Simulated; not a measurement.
# CsC2: from a guess to a relaxed structure, part 3 of 3

Where does this trial cell of CsC2 go when cell and atoms are let free?

DFT PBE, scalar-relativistic, plane waves, PAW. Earlier steps stand in the parts before.

**5. Variant: occupations.width 0.025, lower_state_search off**

The input, input.yaml:

```yaml
crystal:
  lattice:
    - [1.4533960346, 0.8391185918, 5.9121947857]
    - [-1.4533960346, 0.8391185918, 5.9121947857]
    - [0.0, -1.6782371836, 5.9121947857]
  atoms:
    - { symbol: Cs, position: [0.0, 0.0, 0.0] }
    - { symbol: C, position: [0.1709897186, 0.1709897186, 0.1709897186] }
    - { symbol: C, position: [0.8290102814, 0.8290102814, 0.8290102814] }
basis:
  ecutwfc: 420
kpoints:
  mp_grid: { grid: [18, 18, 18] }
hamiltonian:
  xc: pbe
scf:
  occupations: { method: gaussian, width: 0.025 }
  lower_state_search: "off"
output:
  forces: true
  eigenvalues: true
  stress: true
```

On the command line:

```sh
dft run input.yaml --threads 1 --pin off --max-ram 2048MiB --backend cpu --events-out ev --progress --plain --runs-dir out
```

Log, cut to the lines that bear on the results:

```text
Warning: RAYON_NUM_THREADS=1 ignored (pool sized by the plan → 1); use --threads N
[...]
Pseudopotentials: kind: paw
Pseudopotential: Cs, paw, valence charge 9, recommended cutoff 420 eV (normal), Cs.paw
Pseudopotential: C, paw, valence charge 4, recommended cutoff 420 eV (normal), C.paw
Functional definition: PBE
[...]
Crystal: 3 atoms, lattice volume = 43.262 Å³
[...]
  atom   2  C      0.00000000    -0.00000000     0.00206623
  atom   3  C      0.00000000     0.00000000    -0.00206623
[...]
--- Stress (GPa, compression-positive) ---
       -0.042285       0.000000       0.000000
        0.000000      -0.042285      -0.000000
        0.000000      -0.000000      -0.078308
  P = ⅓ Tr σ = -0.0543 GPa (-0.543 kbar)
--- Band table (eV; the first three rows and the last of 580) ---
  k-point 0: bands = ["-13.8904", "-4.3827", "-0.3404", "6.2266", "6.2266", "7.4198", "8.8739", "8.8739", "14.5488", "14.7845", "16.0806", "17.1176", "17.1176"]
[...]
```

Wall time 22 s (1 thread of Arm Neoverse V2, shared host); peak memory 0.55 GiB.

```csv
run,ending,energy change,pressure (GPa),gap (eV),force (eV/Å),cycles,time
step 4,converged,0,0.0,0.00,0.00,-,2.5 min
variant,converged,0.0 meV/atom (σ→0),-0.1,0.00,0.00,8,22 s
```

Changing the smearing and search for lower states leaves the energy as it was (0.0 meV/atom).

**6. Summary of results**

The summary covers parts 1 to 3. Changes of volume or cell count from the first structure of part 1.

| quantity | value |
| --- | --- |
| symmetry at the end (tolerance 0.05 Å) | space group R-3m (No. 166) |
| conventional cell | a = 2.907 Å, b = 2.907 Å, c = 17.737 Å, α = 90.00°, β = 90.00°, γ = 120.00° |
| volume | 14.42 Å³/atom |
| energy over the elements | +1.73 eV/atom |
| gap on the mesh | none (metal) |

In words: The space group R-3m (No. 166) is kept, and the volume per atom shrinks by 38.2 % from the first guess. The formation energy is positive, so the separate elements lie lower. No finished test with a distortion of lower symmetry is shown, so the end may be a saddle point.
